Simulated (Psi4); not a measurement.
**BNH3OF (SMILES NB(O)F) at r2SCAN/6-311+G(d,p)**

What is the energy change on altering one bond length of BNH3OF at r2SCAN/6-311+G**? 

The results are computed with Psi4 1.11.

1 further run of the same task is left out (set aside as unsound or not needed).

### 1 The structure to begin with

The species is BNH3OF (7 atoms), meant as a singlet with charge 0. As SMILES, `NB(O)F`. The shape is that of a PBE0-D4/def2-TZVP optimisation. This is one conformer, not always the lowest.

Bond lengths: N1–B2 1.406 Å, B2–O3 1.363 Å, B2–F4 1.337 Å, N1–H5 1.004 Å, N1–H6 1.003 Å, O3–H7 0.957 Å. Angles: N1–B2–O3 125.7°, N1–B2–F4 118.3°, O3–B2–F4 116.0°, B2–N1–H5 121.1°, B2–N1–H6 124.7°, B2–O3–H7 114.6°, H5–N1–H6 114.2°.

### 2 Energy and forces at r2SCAN/6-311+G(d,p)

calc.inp

```
memory 2200 mb

molecule {
  N     -0.531800     0.753400    -0.032100
  B      0.039300    -0.505700    -0.288800
  O      1.106300    -1.044300     0.367000
  F     -0.494800    -1.258200    -1.256300
  H     -1.320400     1.081700    -0.559700
  H     -0.210100     1.394300     0.668500
  H      1.472700    -0.489200     1.055700
  symmetry c1
  no_reorient
  no_com
}

set {
  puream               true
  e_convergence        1e-09
  d_convergence        1e-08
  scf_type             pk
  dft_radial_points    99
  dft_spherical_points 590
}

result, w = gradient('r2scan/6-311+G**', return_wfn=True)
oeprop(w, 'LOWDIN_CHARGES', 'QUADRUPOLE', 'MULLIKEN_CHARGES')
```

The run is started by

```sh
$ psi4 calc.inp calc.out -n 1
```

calc.out:

```text
Psi4 1.11 release

gradient() will perform analytic gradient computation.

   => Loading Basis Set <=

    Name: 6-311+G**
    Role: ORBITAL
    Keyword: BASIS

         ---------------------------------------------------------
                                   SCF
                              RKS Reference
                        1 Threads,   2098 MiB Core
         ---------------------------------------------------------

  ==> Geometry <==

    Molecular point group: c1
    Full point group: C1

    Geometry (in Angstrom), charge = 0, multiplicity = 1:

       Center              X                  Y                   Z               Mass
    ------------   -----------------  -----------------  -----------------  -----------------
         N           -0.531800000000     0.753400000000    -0.032100000000    14.003074004430
         B            0.039300000000    -0.505700000000    -0.288800000000    11.009305360000
         O            1.106300000000    -1.044300000000     0.367000000000    15.994914619570
         F           -0.494800000000    -1.258200000000    -1.256300000000    18.998403162730
         H           -1.320400000000     1.081700000000    -0.559700000000     1.007825032230
         H           -0.210100000000     1.394300000000     0.668500000000     1.007825032230
         H            1.472700000000    -0.489200000000     1.055700000000     1.007825032230

  Running in c1 symmetry.

  Rotational constants: A =      0.32398  B =      0.21954  C =      0.13087 [cm^-1]
  Rotational constants: A =   9712.77991  B =   6581.72640  C =   3923.30410 [MHz]
  Nuclear repulsion =  114.658705407158465

  Charge       = 0
  Multiplicity = 1
  Electrons    = 32
  Nalpha       = 16
  Nbeta        = 16

  ==> Algorithm <==

  SCF Algorithm Type is PK.
  DIIS enabled.
  MOM disabled.
  Fractional occupation disabled.
  Guess Type is SAD.
  Energy threshold   = 1.00e-09
  Density threshold  = 1.00e-08
  Integral threshold = 1.00e-12

  ==> Primary Basis <==

  Basis Set: 6-311+G**
    Blend: 6-311+G**
    Number of shells: 52
    Number of basis functions: 106
    Number of Cartesian functions: 110
    Spherical Harmonics?: true
    Max angular momentum: 2

  ==> DFT Potential <==

   => LibXC <=

    Version 7.1.2

   => Composite Functional: R2SCAN <=

    r2SCAN Meta-GGA XC Functional  (0.1021/acs.jpclett.0c02405)

    Deriv               =              1
    GGA                 =           TRUE
    Meta                =           TRUE

    Exchange Hybrid     =          FALSE
    MP2 Hybrid          =          FALSE

   => Exchange Functionals <=

    1.0000   XC_MGGA_X_R2SCAN

   => Correlation Functionals <=

    1.0000   XC_MGGA_C_R2SCAN

   => LibXC Density Thresholds  <==

    XC_MGGA_C_R2SCAN:  1.00E-15
    XC_MGGA_X_R2SCAN:  1.00E-11

   => Molecular Quadrature <=

    Radial Scheme          =       TREUTLER
    Pruning Scheme         =           NONE
    Nuclear Scheme         =       TREUTLER

    Blocking Scheme        =         OCTREE
    BS radius alpha        =              1
    Pruning alpha          =              1
    Radial Points          =             99
    Spherical Points       =            590
    Total Points           =         393422
    Total Blocks           =           2842
    Max Points             =            256
    Max Functions          =            106
    Weights Tolerance      =       1.00E-15

  ==> Integral Setup <==

  Using in-core PK algorithm.
   Calculation information:
      Number of atoms:                   7
      Number of AO shells:              52
      Number of primitives:             94
      Number of atomic orbitals:       110
      Number of basis functions:       106

      Integral cutoff                 1.00e-12
      Number of threads:                 1

  Performing in-core PK
  Using 32165912 doubles for integral storage.
  We computed 881760 shell quartets total.
  Whereas there are 950131 unique shell quartets.

  ==> DiskJK: Disk-Based J/K Matrices <==

    J tasked:                  Yes
    K tasked:                   No
    wK tasked:                  No
    Memory [MiB]:              963
    Schwarz Cutoff:          1E-12

  Cached 20.0% of DFT collocation blocks in 0.489 [GiB].

  Minimum eigenvalue in the overlap matrix is 7.3212721594E-04.
  Reciprocal condition number of the overlap matrix is 9.1274687104E-05.
    Using symmetric orthogonalization.

  ==> Pre-Iterations <==

  SCF Guess: Superposition of Atomic Densities via on-the-fly atomic UHF (no occupation information).

   -------------------------
    Irrep   Nso     Nmo
   -------------------------
     A        106     106
   -------------------------
    Total     106     106
   -------------------------

  ==> Iterations <==

                        Total Energy        Delta E     RMS |[F,P]|

   @RKS iter SAD:  -255.88797766268615   -2.55888e+02   0.00000e+00
   @RKS iter   1:  -256.11639637139388   -2.28419e-01   1.07113e-02 DIIS/ADIIS
   @RKS iter   2:  -255.43703057972269    6.79366e-01   1.53782e-02 DIIS/ADIIS
   @RKS iter   3:  -256.58744129735811   -1.15041e+00   1.19451e-03 DIIS/ADIIS
   @RKS iter   4:  -256.58856950941902   -1.12821e-03   1.13722e-03 DIIS/ADIIS
   @RKS iter   5:  -256.59328864408059   -4.71913e-03   1.28751e-04 DIIS/ADIIS
   @RKS iter   6:  -256.59334810543572   -5.94614e-05   6.40040e-05 DIIS
   @RKS iter   7:  -256.59336500626677   -1.69008e-05   2.30121e-05 DIIS
   @RKS iter   8:  -256.59336701730382   -2.01104e-06   3.11714e-06 DIIS
   @RKS iter   9:  -256.59336705859755   -4.12937e-08   3.11648e-07 DIIS
   @RKS iter  10:  -256.59336705905542   -4.57874e-10   5.38325e-08 DIIS
   @RKS iter  11:  -256.59336705906935   -1.39266e-11   6.58780e-09 DIIS
  Energy and wave function converged.

  ==> Post-Iterations <==

   Electrons on quadrature grid:
      Ntotal   =   32.0000004170 ; deviation = 4.170e-07

    Orbital Energies [Eh]
    ---------------------

    Doubly Occupied:

       1A    -24.467162     2A    -18.965717     3A    -14.158159
       4A     -6.694082     5A     -1.153641     6A     -0.997008
       7A     -0.842668     8A     -0.544272     9A     -0.504517
      10A     -0.483250    11A     -0.440526    12A     -0.406832
      13A     -0.359014    14A     -0.339667    15A     -0.322661
      16A     -0.258162

    Virtual:

      17A     -0.009571    18A      0.034453    19A      0.054152
      20A      0.054665    21A      0.072942    22A      0.102055
      23A      0.104467    24A      0.127631    25A      0.153332
      26A      0.167927    27A      0.172960    28A      0.184960
      29A      0.227374    30A      0.237898    31A      0.252917
      32A      0.265812    33A      0.289867    34A      0.308810
      35A      0.343362    36A      0.374767    37A      0.391125
      38A      0.439496    39A      0.444952    40A      0.455535
      41A      0.487353    42A      0.540404    43A      0.557706
      44A      0.598532    45A      0.639958    46A      0.690609
      47A      0.779867    48A      0.809263    49A      0.889931
      50A      0.910193    51A      0.947801    52A      1.044037
      53A      1.047839    54A      1.088471    55A      1.153261
      56A      1.194718    57A      1.209621    58A      1.314035
      59A      1.352050    60A      1.370788    61A      1.408836
      62A      1.429904    63A      1.437103    64A      1.591543
      65A      1.650382    66A      1.674284    67A      1.745233
      68A      1.802281    69A      1.897496    70A      1.953785
      71A      2.081622    72A      2.134578    73A      2.193832
      74A      2.401334    75A      2.435264    76A      2.456926
      77A      2.481602    78A      2.580539    79A      2.662352
      80A      2.860653    81A      2.889004    82A      3.056916
      83A      3.113710    84A      3.140876    85A      3.163688
      86A      3.429142    87A      3.564538    88A      3.810043
      89A      3.813293    90A      3.896448    91A      3.912215
      92A      4.012059    93A      4.199806    94A      4.522119
      95A      4.787466    96A      4.869926    97A      5.005394
      98A      5.372699    99A      5.662296   100A      6.362214
     101A      6.429381   102A      6.597562   103A     14.714976
     104A     35.688542   105A     49.966540   106A     66.932181

    Final Occupation by Irrep:
              A
    DOCC [    16 ]
    NA   [    16 ]
    NB   [    16 ]

  @RKS Final Energy:  -256.59336705906935

   => Energetics <=

    Nuclear Repulsion Energy =            114.6587054071584646
    One-Electron Energy =                -580.4089744766251897
    Two-Electron Energy =                 240.3323415288445517
    DFT Exchange-Correlation Energy =     -31.1754395184471491
    Empirical Dispersion Energy =           0.0000000000000000
    VV10 Nonlocal Energy =                  0.0000000000000000
    Total Energy =                       -256.5933670590693509

Computation Completed

Properties will be evaluated at   0.000000,   0.000000,   0.000000 [a0]

Properties computed using the SCF density matrix

 Multipole Moments:

 ------------------------------------------------------------------------------------
     Multipole            Electronic (a.u.)      Nuclear  (a.u.)        Total (a.u.)
 ------------------------------------------------------------------------------------

 L = 1.  Multiply by 2.5417464519 to convert [e a0] to [Debye]
 Dipole X            :         -1.5479950            1.5369143           -0.0110807
 Dipole Y            :         29.4921943          -28.2440356            1.2481587
 Dipole Z            :         17.5424466          -16.7711304            0.7713162
 Magnitude           :                                                    1.4672940

 ------------------------------------------------------------------------------------

	total time  =         51 seconds =       0.85 minutes

         ------------------------------------------------------------
                                   SCF GRAD
         ------------------------------------------------------------

  ==> Geometry <==

    Molecular point group: c1
    Full point group: C1

    Geometry (in Angstrom), charge = 0, multiplicity = 1:

       Center              X                  Y                   Z               Mass
    ------------   -----------------  -----------------  -----------------  -----------------
         N           -0.531800000000     0.753400000000    -0.032100000000    14.003074004430
         B            0.039300000000    -0.505700000000    -0.288800000000    11.009305360000
         O            1.106300000000    -1.044300000000     0.367000000000    15.994914619570
         F           -0.494800000000    -1.258200000000    -1.256300000000    18.998403162730
         H           -1.320400000000     1.081700000000    -0.559700000000     1.007825032230
         H           -0.210100000000     1.394300000000     0.668500000000     1.007825032230
         H            1.472700000000    -0.489200000000     1.055700000000     1.007825032230

  Nuclear repulsion =  114.658705407158465

  ==> Basis Set <==

  Basis Set: 6-311+G**
    Blend: 6-311+G**
    Number of shells: 52
    Number of basis functions: 106
    Number of Cartesian functions: 110
    Spherical Harmonics?: true
    Max angular momentum: 2

  ==> DirectJKGrad: Integral-Direct SCF Gradients <==

    Gradient:                    1
    J tasked:                  Yes
    K tasked:                   No
    wK tasked:                  No
    Integrals threads:           1
    Schwarz Cutoff:          1E-12

  ==> DFT Potential <==

   => LibXC <=

    Version 7.1.2

   => Composite Functional: R2SCAN <=

    r2SCAN Meta-GGA XC Functional  (0.1021/acs.jpclett.0c02405)

    Deriv               =              1
    GGA                 =           TRUE
    Meta                =           TRUE

    Exchange Hybrid     =          FALSE
    MP2 Hybrid          =          FALSE

   => Exchange Functionals <=

    1.0000   XC_MGGA_X_R2SCAN

   => Correlation Functionals <=

    1.0000   XC_MGGA_C_R2SCAN

   => LibXC Density Thresholds  <==

    XC_MGGA_C_R2SCAN:  1.00E-15
    XC_MGGA_X_R2SCAN:  1.00E-11

   => Molecular Quadrature <=

    Radial Scheme          =       TREUTLER
    Pruning Scheme         =           NONE
    Nuclear Scheme         =       TREUTLER

    Blocking Scheme        =         OCTREE
    BS radius alpha        =              1
    Pruning alpha          =              1
    Radial Points          =             99
    Spherical Points       =            590
    Total Points           =         393422
    Total Blocks           =           2842
    Max Points             =            256
    Max Functions          =            106
    Weights Tolerance      =       1.00E-15

  -Total Gradient:
     Atom            X                  Y                   Z
    ------   -----------------  -----------------  -----------------
       1       -0.000025737856     0.000080083531     0.000033381041
       2       -0.001937681008    -0.002715283005    -0.003559850146
       3       -0.001449939950     0.002850276812     0.000449179216
       4        0.002826594376     0.003969040227     0.005134951020
       5        0.002155868100    -0.000925525334     0.001431405682
       6       -0.000807379067    -0.001953519427    -0.001970325870
       7       -0.000680915181    -0.001525729827    -0.001581905544

	total time  =          8 seconds =       0.13 minutes

Properties will be evaluated at   0.000000,   0.000000,   0.000000 [a0]
OEProp: No title given, name of density matrix used for the following properties is 'SCF density'

 Multipole Moments:

 ------------------------------------------------------------------------------------
     Multipole            Electronic (a.u.)      Nuclear  (a.u.)        Total (a.u.)
 ------------------------------------------------------------------------------------

 L = 1.  Multiply by 2.5417464519 to convert [e a0] to [Debye]
 Dipole X            :         -1.5479950            1.5369143           -0.0110807
 Dipole Y            :         29.4921943          -28.2440356            1.2481587
 Dipole Z            :         17.5424466          -16.7711304            0.7713162
 Magnitude           :                                                    1.4672940

 L = 2.  Multiply by 1.3450342976 to convert [e a0^2] to [Debye ang]
 Quadrupole XX       :        -80.0340084           64.0594946          -15.9745139
 Quadrupole XY       :         32.0971602          -32.0863650            0.0107952
 Quadrupole XZ       :        -37.8635753           39.4913476            1.6277723
 Quadrupole YY       :       -131.2750540          112.7653442          -18.5097098
 Quadrupole YZ       :        -41.6834777           41.1785934           -0.5048843
 Quadrupole ZZ       :        -79.3133087           62.7829554          -16.5303533
 Traceless XX        :         16.8401153          -15.8097702            1.0303451
 Traceless YY        :        -34.4009303           32.8960795           -1.5048508
 Traceless ZZ        :         17.5608150          -17.0863093            0.4745057

 ------------------------------------------------------------------------------------
  Mulliken Charges: (a.u.)
   Center  Symbol    Alpha    Beta     Spin     Total
       1     N     3.85732  3.85732  0.00000 -0.71463
       2     B     2.30557  2.30557  0.00000  0.38886
       3     O     4.21331  4.21331  0.00000 -0.42663
       4     F     4.51484  4.51484  0.00000 -0.02968
       5     H     0.36252  0.36252  0.00000  0.27496
       6     H     0.37363  0.37363  0.00000  0.25273
       7     H     0.37280  0.37280  0.00000  0.25439

   Total alpha = 16.00000, Total beta = 16.00000, Total charge = -0.00000

  Lowdin Charges: (a.u.)
   Center  Symbol    Alpha    Beta     Spin     Total
       1     N     3.52529  3.52529  0.00000 -0.05058
       2     B     2.61195  2.61195  0.00000 -0.22390
       3     O     4.01322  4.01322  0.00000 -0.02643
       4     F     4.51483  4.51483  0.00000 -0.02967
       5     H     0.44397  0.44397  0.00000  0.11207
       6     H     0.45015  0.45015  0.00000  0.09971
       7     H     0.44060  0.44060  0.00000  0.11881

  Total alpha = 16.00000, Total beta = 16.00000, Total charge =  0.00000

    Psi4 run time: 0:00:59.60
```

It took 61 s on 1 thread of Intel Xeon Platinum 8375C at 2.90GHz (Ice Lake), shared host; peak memory 0.97 GiB.

[end of part 1 of 2]
